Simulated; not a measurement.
**RbCaH₃: a line through a two-coordinate scan**

Aim: follow the energy of RbCaH₃ (Pm-3m, No. 221; 5 atoms in the cell) along one coordinate, c/a of the conventional cell, with the other held at volume per atom = 16.47 Å³.

Method: DFT PBE, scalar-relativistic, plane waves, PAW.

17 further runs of the same task are left out: 17 set aside as unsound or not needed.

## Step 1: Starting point

Symmetry: Pm-3m, No. 221, cubic system. Conventional cell: a = 4.540 Å, b = 4.540 Å, c = 4.540 Å, α = 90.00°, β = 90.00°, γ = 90.00°. Rb (site symmetry m-3m) is surrounded by 12 H at 3.21 Å. Around Ca (site symmetry m-3m) lie 6 H at 2.27 Å. H (site symmetry 4/mmm) is surrounded by 2 Ca at 2.27 Å and 4 Rb at 3.21 Å.

Structure file:

```cif
data_structure
_symmetry_space_group_name_H-M 'P 1'
_symmetry_Int_Tables_number 1
_cell_length_a 4.5403
_cell_length_b 4.5403
_cell_length_c 4.5403
_cell_angle_alpha 90.000
_cell_angle_beta 90.000
_cell_angle_gamma 90.000
_cell_volume 93.60
loop_
_atom_site_label
_atom_site_type_symbol
_atom_site_fract_x
_atom_site_fract_y
_atom_site_fract_z
_atom_site_occupancy
Rb1 Rb 0.00000 0.00000 0.00000 1
Ca1 Ca 0.50000 0.50000 0.50000 1
H1 H 0.00000 0.50000 0.50000 1
H2 H 0.50000 0.00000 0.50000 1
H3 H 0.50000 0.50000 0.00000 1
```

It is the result of an earlier relaxation at this level (volume 18.72 Å³/atom; gap on the mesh: 3.28 eV).

## Step 2: What is varied

The energy is mapped over volume and the cell's shape.

- volume per atom: 7 values from 16.47 to 20.96 Å³
- c/a of the conventional cell: 7 values from 0.886 to 1.128

Nothing else is relaxed (symmetry fixes all fractional coordinates). Energies count from the relaxed crystal. Points are written as (first, second).

## Step 3: Grid point (16.47 Å³, 0.886)

The input, input.yaml:

```yaml
crystal:
  lattice:
    - [4.5293684622, 0.0, 0.0]
    - [0.0, 4.5293684622, 0.0]
    - [0.0, 0.0, 4.0148322049]
  atoms:
    - { symbol: Rb, position: [0.0, 0.0, 0.0] }
    - { symbol: Ca, position: [0.5, 0.5, 0.5] }
    - { symbol: H, position: [0.0, 0.5, 0.5] }
    - { symbol: H, position: [0.5, 0.0, 0.5] }
    - { symbol: H, position: [0.5, 0.5, 0.0] }
basis:
  ecutwfc: 520.0
kpoints:
  mp_grid: { grid: [6, 6, 6] }
hamiltonian:
  xc: pbe
scf:
  occupations: { method: gaussian, width: 0.05 }
output:
  forces: true
  stress: true
  eigenvalues: true
```

Launch:

```bash
$ dft run input.yaml --threads 1 --pin off --max-ram 2048MiB --backend cpu --events-out ev --progress --plain --runs-dir out
```

The log of the run, cut to the lines that bear on the results:

```text
Warning: RAYON_NUM_THREADS=1 ignored (pool sized by the plan → 1); use --threads N
[...]
Pseudopotentials: kind: paw
Pseudopotential: Rb, paw, valence charge 9, recommended cutoff 420 eV (normal), Rb.paw
Pseudopotential: Ca, paw, valence charge 10, recommended cutoff 420 eV (normal), Ca.paw
Pseudopotential: H, paw, valence charge 1, recommended cutoff 420 eV (normal), H.paw
Functional definition: PBE
[...]
Crystal: 5 atoms, lattice volume = 82.365 Å³
Basis set: ecut = 520 eV, 2235 PW (Γ), exchange–correlation on 72×72×60 points (8 copies of the dense FFT grid, shifted against one another)
Bands: 16, of which v1, the nominal top of the filled ones, is band 11 counted from 1 (10 counted from 0)
Symmetry: 16 space group operations
Space group: P4/mmm (ITA 123), of the structure as read, at distance tolerance 4.4e-5 Å
k-points: 40 of 216
[...]
SCF iter   1: F=—  HF=-5133.469785 eV  |F-HF|=—  |Δ(HF+E_count)|=         —  Δρ=1.01e-3  dr2=8.97e-4  ethr=1.77e-3  ⟨swp⟩=7.7  Hψ=4252  notcnv=0
[...]
SCF iter   6: F=-5133.471004 eV  HF=-5133.471004 eV  |F-HF|=8.20e-10  |Δ(HF+E_count)|=   3.43e-8  Δρ=1.32e-6  dr2=1.62e-9  ethr=1.18e-10  ⟨swp⟩=2.9  Hψ=2420  notcnv=0
the search or the solves at the SCF's close seem to have found levels that the self-consistency loop had missed (the run counts 1). By its estimate they hold under 1e-12 electrons; where the run keeps them, the occupations were computed again with them
[...]
SCF converged after 6 iterations
Free energy (F): -5133.471004 eV
[...]
E sigma→0 (E₀):  -5133.471004 eV
Fermi energy:    4.651559 eV
[...]
--- Forces (eV/Å), atoms counted from 1 ---
  atom   1  Rb    -0.00000000     0.00000000     0.00000000
  atom   2  Ca     0.00000000     0.00000000     0.00000000
  atom   3  H      0.00000000     0.00000000     0.00000000
  atom   4  H     -0.00000000     0.00000000     0.00000000
  atom   5  H      0.00000000    -0.00000000     0.00000000
[...]
--- Stress (GPa, compression-positive) ---
        1.800181       0.000000       0.000000
        0.000000       1.800181       0.000000
        0.000000       0.000000       9.871116
  P = ⅓ Tr σ = 4.4905 GPa (44.905 kbar)
--- Band table (eV; the first three rows and the last of 40) ---
  k-point 0: bands = ["-35.1277", "-22.2233", "-16.1937", "-16.1937", "-16.1246", "-6.3010", "-6.3010", "-6.1762", "-0.0169", "2.3328", "2.3495", "9.0500", "9.6707", "9.6707", "10.1319"]
[...]
```

It took 6.3 s on 1 thread of Arm Neoverse V1, shared host; peak memory 0.36 GiB.

That is 56.7 meV/atom from the zero.

## Step 4: Point (16.47 Å³, 0.923)

Edit input.yaml of step 3 so:

```diff
@@ -2,5 +2,5 @@
   lattice:
-    - [4.5293684622, 0.0, 0.0]
-    - [0.0, 4.5293684622, 0.0]
-    - [0.0, 0.0, 4.0148322049]
+    - [4.4690139019, 0.0, 0.0]
+    - [0.0, 4.4690139019, 0.0]
+    - [0.0, 0.0, 4.1240060287]
   atoms:
```

Launch:

```bash
$ dft run input.yaml --threads 1 --pin off --max-ram 2048MiB --backend cpu --events-out ev --progress --plain --runs-dir out
```

The log of the run, cut to the lines that bear on the results:

```text
[...]
SCF converged after 6 iterations
Free energy (F): -5133.562009 eV
[...]
E sigma→0 (E₀):  -5133.562009 eV
Fermi energy:    4.622619 eV
[...]
--- Forces (eV/Å), atoms counted from 1 ---
  atom   1  Rb    -0.00000000     0.00000000     0.00000000
  atom   2  Ca     0.00000000    -0.00000000     0.00000000
  atom   3  H      0.00000000    -0.00000000     0.00000000
  atom   4  H     -0.00000000     0.00000000     0.00000000
  atom   5  H      0.00000000    -0.00000000     0.00000000
[...]
--- Stress (GPa, compression-positive) ---
        2.433128       0.000000       0.000000
        0.000000       2.433128       0.000000
        0.000000       0.000000       7.599325
  P = ⅓ Tr σ = 4.1552 GPa (41.552 kbar)
--- Band table (eV; the first three rows and the last of 40) ---
  k-point 0: bands = ["-35.1465", "-22.2124", "-16.2047", "-16.2047", "-16.1572", "-6.2818", "-6.2818", "-6.2018", "-0.0128", "2.3553", "2.3576", "9.1668", "9.5681", "9.5681", "10.3156"]
[...]
```

It took 4.8 s on 1 thread of Arm Neoverse V1, shared host; peak memory 0.36 GiB.

On the map this point reads 38.5 meV/atom.

## Step 5: Point (16.47 Å³, 0.961)

Edit input.yaml of step 4 so:

```diff
@@ -2,5 +2,5 @@
   lattice:
-    - [4.4690139019, 0.0, 0.0]
-    - [0.0, 4.4690139019, 0.0]
-    - [0.0, 0.0, 4.1240060287]
+    - [4.4096085722, 0.0, 0.0]
+    - [0.0, 4.4096085722, 0.0]
+    - [0.0, 0.0, 4.2358699945]
   atoms:
```

Launch:

```bash
$ dft run input.yaml --threads 1 --pin off --max-ram 2048MiB --backend cpu --events-out ev --progress --plain --runs-dir out
```

The log of the run, cut to the lines that bear on the results:

```text
Warning: RAYON_NUM_THREADS=1 ignored (pool sized by the plan → 1); use --threads N
[...]
Pseudopotentials: kind: paw
Pseudopotential: Rb, paw, valence charge 9, recommended cutoff 420 eV (normal), Rb.paw
Pseudopotential: Ca, paw, valence charge 10, recommended cutoff 420 eV (normal), Ca.paw
Pseudopotential: H, paw, valence charge 1, recommended cutoff 420 eV (normal), H.paw
Functional definition: PBE
[...]
Crystal: 5 atoms, lattice volume = 82.365 Å³
Basis set: ecut = 520 eV, 2203 PW (Γ), exchange–correlation on 72×72×64 points (8 copies of the dense FFT grid, shifted against one another)
Bands: 16, of which v1, the nominal top of the filled ones, is band 11 counted from 1 (10 counted from 0)
Symmetry: 16 space group operations
Space group: P4/mmm (ITA 123), of the structure as read, at distance tolerance 4.4e-5 Å
k-points: 40 of 216
[...]
SCF iter   6: F=-5133.614460 eV  HF=-5133.614460 eV  |F-HF|=1.12e-9  |Δ(HF+E_count)|=   1.17e-8  Δρ=1.20e-6  dr2=2.65e-9  ethr=2.30e-10  ⟨swp⟩=3.4  Hψ=2477  notcnv=0
[...]
SCF converged after 6 iterations
Free energy (F): -5133.614460 eV
[...]
E sigma→0 (E₀):  -5133.614460 eV
Fermi energy:    4.606555 eV
[...]
--- Forces (eV/Å), atoms counted from 1 ---
  atom   1  Rb    -0.00000000     0.00000000     0.00000000
  atom   2  Ca     0.00000000     0.00000000     0.00000000
  atom   3  H      0.00000000     0.00000000     0.00000000
  atom   4  H     -0.00000000     0.00000000     0.00000000
  atom   5  H      0.00000000     0.00000000     0.00000000
[...]
--- Stress (GPa, compression-positive) ---
        3.125415       0.000000       0.000000
        0.000000       3.125415       0.000000
        0.000000       0.000000       5.617725
  P = ⅓ Tr σ = 3.9562 GPa (39.562 kbar)
--- Band table (eV; the first three rows and the last of 40) ---
  k-point 0: bands = ["-35.1581", "-22.2065", "-16.2080", "-16.2080", "-16.1837", "-6.2660", "-6.2660", "-6.2271", "-0.0106", "2.3638", "2.3667", "9.2867", "9.4811", "9.4811", "10.5051"]
[...]
```

Run time: 5.3 s. Hardware: 1 thread of Arm Neoverse V1, shared host; peak memory 0.36 GiB.

Energy on the map's scale: 28.0 meV/atom.

## Step 6: The run at (16.47 Å³, 1.041)

Edit input.yaml of step 5 so:

```diff
@@ -2,5 +2,5 @@
   lattice:
-    - [4.4096085722, 0.0, 0.0]
-    - [0.0, 4.4096085722, 0.0]
-    - [0.0, 0.0, 4.2358699945]
+    - [4.2930306694, 0.0, 0.0]
+    - [0.0, 4.2930306694, 0.0]
+    - [0.0, 0.0, 4.4690449268]
   atoms:
```

Launch:

```bash
$ dft run input.yaml --threads 1 --pin off --max-ram 2048MiB --backend cpu --events-out ev --progress --plain --runs-dir out
```

The log of the run, cut to the lines that bear on the results:

```text
[...]
SCF converged after 6 iterations
Free energy (F): -5133.615170 eV
[...]
E sigma→0 (E₀):  -5133.615170 eV
Fermi energy:    4.608758 eV
[...]
--- Forces (eV/Å), atoms counted from 1 ---
  atom   1  Rb     0.00000000     0.00000000     0.00000000
  atom   2  Ca     0.00000000     0.00000000     0.00000000
  atom   3  H      0.00000000    -0.00000000     0.00000000
  atom   4  H     -0.00000000    -0.00000000     0.00000000
  atom   5  H      0.00000000     0.00000000     0.00000000
[...]
--- Stress (GPa, compression-positive) ---
        4.735546       0.000000       0.000000
        0.000000       4.735546       0.000000
        0.000000       0.000000       2.395965
  P = ⅓ Tr σ = 3.9557 GPa (39.557 kbar)
--- Band table (eV; the first three rows and the last of 40) ---
  k-point 0: bands = ["-35.1580", "-22.2062", "-16.2168", "-16.1914", "-16.1914", "-6.2781", "-6.2402", "-6.2402", "-0.0105", "2.3607", "2.3702", "9.3561", "9.3561", "9.5370", "10.5105"]
[...]
```

Wall time 5.1 s (1 thread of Arm Neoverse V1, shared host); peak memory 0.35 GiB.

Energy on the map's scale: 27.8 meV/atom.

## Step 7: Grid point (16.47 Å³, 1.084)

Edit input.yaml of step 6 so:

```diff
@@ -2,5 +2,5 @@
   lattice:
-    - [4.2930306694, 0.0, 0.0]
-    - [0.0, 4.2930306694, 0.0]
-    - [0.0, 0.0, 4.4690449268]
+    - [4.2358887277, 0.0, 0.0]
+    - [0.0, 4.2358887277, 0.0]
+    - [0.0, 0.0, 4.5904326142]
   atoms:
```

Launch:

```bash
$ dft run input.yaml --threads 1 --pin off --max-ram 2048MiB --backend cpu --events-out ev --progress --plain --runs-dir out
```

The log of the run, cut to the lines that bear on the results:

```text
Warning: RAYON_NUM_THREADS=1 ignored (pool sized by the plan → 1); use --threads N
[...]
Pseudopotentials: kind: paw
Pseudopotential: Rb, paw, valence charge 9, recommended cutoff 420 eV (normal), Rb.paw
Pseudopotential: Ca, paw, valence charge 10, recommended cutoff 420 eV (normal), Ca.paw
Pseudopotential: H, paw, valence charge 1, recommended cutoff 420 eV (normal), H.paw
Functional definition: PBE
[...]
Crystal: 5 atoms, lattice volume = 82.365 Å³
Basis set: ecut = 520 eV, 2225 PW (Γ), exchange–correlation on 64×64×72 points (8 copies of the dense FFT grid, shifted against one another)
Bands: 16, of which v1, the nominal top of the filled ones, is band 11 counted from 1 (10 counted from 0)
Symmetry: 16 space group operations
Space group: P4/mmm (ITA 123), of the structure as read, at distance tolerance 4.4e-5 Å
k-points: 40 of 216
[...]
SCF iter   6: F=-5133.567538 eV  HF=-5133.567538 eV  |F-HF|=6.48e-10  |Δ(HF+E_count)|=   2.78e-8  Δρ=9.17e-7  dr2=1.11e-9  ethr=1.58e-10  ⟨swp⟩=3.4  Hψ=2413  notcnv=0
[...]
SCF converged after 6 iterations
Free energy (F): -5133.567538 eV
[...]
E sigma→0 (E₀):  -5133.567538 eV
Fermi energy:    4.623072 eV
[...]
--- Forces (eV/Å), atoms counted from 1 ---
  atom   1  Rb    -0.00000000     0.00000000     0.00000000
  atom   2  Ca     0.00000000     0.00000000     0.00000000
  atom   3  H      0.00000000    -0.00000000     0.00000000
  atom   4  H     -0.00000000     0.00000000     0.00000000
  atom   5  H      0.00000000    -0.00000000     0.00000000
[...]
--- Stress (GPa, compression-positive) ---
        5.670328       0.000000       0.000000
        0.000000       5.670328       0.000000
        0.000000       0.000000       1.113527
  P = ⅓ Tr σ = 4.1514 GPa (41.514 kbar)
--- Band table (eV; the first three rows and the last of 40) ---
  k-point 0: bands = ["-35.1459", "-22.2099", "-16.2229", "-16.1710", "-16.1710", "-6.3037", "-6.2283", "-6.2283", "-0.0119", "2.3458", "2.3700", "9.3192", "9.3192", "9.6671", "10.3356"]
[...]
```

It took 4.6 s on 1 thread of Arm Neoverse V1, shared host; peak memory 0.35 GiB.

On the map this point reads 37.4 meV/atom.

## Step 8: Point (16.47 Å³, 1.128)

Edit input.yaml of step 7 so:

```diff
@@ -2,5 +2,5 @@
   lattice:
-    - [4.2358887277, 0.0, 0.0]
-    - [0.0, 4.2358887277, 0.0]
-    - [0.0, 0.0, 4.5904326142]
+    - [4.1794474509, 0.0, 0.0]
+    - [0.0, 4.1794474509, 0.0]
+    - [0.0, 0.0, 4.7152526141]
   atoms:
```

Launch:

```bash
$ dft run input.yaml --threads 1 --pin off --max-ram 2048MiB --backend cpu --events-out ev --progress --plain --runs-dir out
```

The log of the run, cut to the lines that bear on the results:

```text
Warning: RAYON_NUM_THREADS=1 ignored (pool sized by the plan → 1); use --threads N
[...]
Pseudopotentials: kind: paw
Pseudopotential: Rb, paw, valence charge 9, recommended cutoff 420 eV (normal), Rb.paw
Pseudopotential: Ca, paw, valence charge 10, recommended cutoff 420 eV (normal), Ca.paw
Pseudopotential: H, paw, valence charge 1, recommended cutoff 420 eV (normal), H.paw
Functional definition: PBE
[...]
Crystal: 5 atoms, lattice volume = 82.365 Å³
Basis set: ecut = 520 eV, 2225 PW (Γ), exchange–correlation on 64×64×72 points (8 copies of the dense FFT grid, shifted against one another)
Bands: 16, of which v1, the nominal top of the filled ones, is band 11 counted from 1 (10 counted from 0)
Symmetry: 16 space group operations
Space group: P4/mmm (ITA 123), of the structure as read, at distance tolerance 4.4e-5 Å
k-points: 40 of 216
[...]
SCF iter   6: F=-5133.489965 eV  HF=-5133.489965 eV  |F-HF|=1.01e-9  |Δ(HF+E_count)|=   3.39e-8  Δρ=1.09e-6  dr2=1.18e-9  ethr=1.26e-10  ⟨swp⟩=3.2  Hψ=2390  notcnv=0
[...]
SCF converged after 6 iterations
Free energy (F): -5133.489965 eV
[...]
E sigma→0 (E₀):  -5133.489965 eV
Fermi energy:    4.641802 eV
[...]
--- Forces (eV/Å), atoms counted from 1 ---
  atom   1  Rb    -0.00000000     0.00000000     0.00000000
  atom   2  Ca     0.00000000    -0.00000000    -0.00000000
  atom   3  H      0.00000000     0.00000000     0.00000000
  atom   4  H      0.00000000    -0.00000000    -0.00000000
  atom   5  H     -0.00000000    -0.00000000    -0.00000000
[...]
--- Stress (GPa, compression-positive) ---
        6.702420      -0.000000      -0.000000
       -0.000000       6.702420      -0.000000
       -0.000000      -0.000000       0.024905
  P = ⅓ Tr σ = 4.4766 GPa (44.766 kbar)
--- Band table (eV; the first three rows and the last of 40) ---
  k-point 0: bands = ["-35.1256", "-22.2150", "-16.2218", "-16.1427", "-16.1427", "-6.3294", "-6.2159", "-6.2159", "-0.0140", "2.3248", "2.3673", "9.2998", "9.2998", "9.8004", "10.0593"]
[...]
```

It took 5 s on 1 thread of Arm Neoverse V1, shared host; peak memory 0.35 GiB.

Energy on the map's scale: 52.9 meV/atom.

## Step 9: Results

```
c/a of the conventional cell  step  energy (meV/atom)  slope (meV/atom per unit)  pressure (GPa)  band gap on the k-mesh (eV)
                       0.886     3               56.7                       −624            4.49                        3.029
                       0.923     4               38.5                       −384            4.16                        3.087
                       0.961     5               28.0                       −178            3.96                        3.124
                       1.000     –               24.6                          0            3.89                        3.152
                       1.041     6               27.8                        154            3.96                        3.106
                       1.084     7               37.4                        288            4.15                        3.057
                       1.128     8               52.9                        406            4.48                        3.004
```

Energies count from the relaxed crystal. Rows without a step come from runs not printed here or follow by symmetry. Slopes come from the forces (and the stress, where the cell changes), not from differences of energies.

Along the line the energy is lowest at 1.000, 24.6 meV/atom from the zero. A fit to energies and slopes at the lowest point and its two neighbours puts the minimum at 1.0000, with a curvature of about 4100 meV/atom per (unit)². The highest point computed, at 0.886, lies 32.1 meV/atom above the lowest. This is one cut through a surface in two coordinates; the map's lowest point lies off it.

These are semilocal Kohn-Sham gaps, which aren't the measured quantity. Such gaps usually fall short of the measured ones.
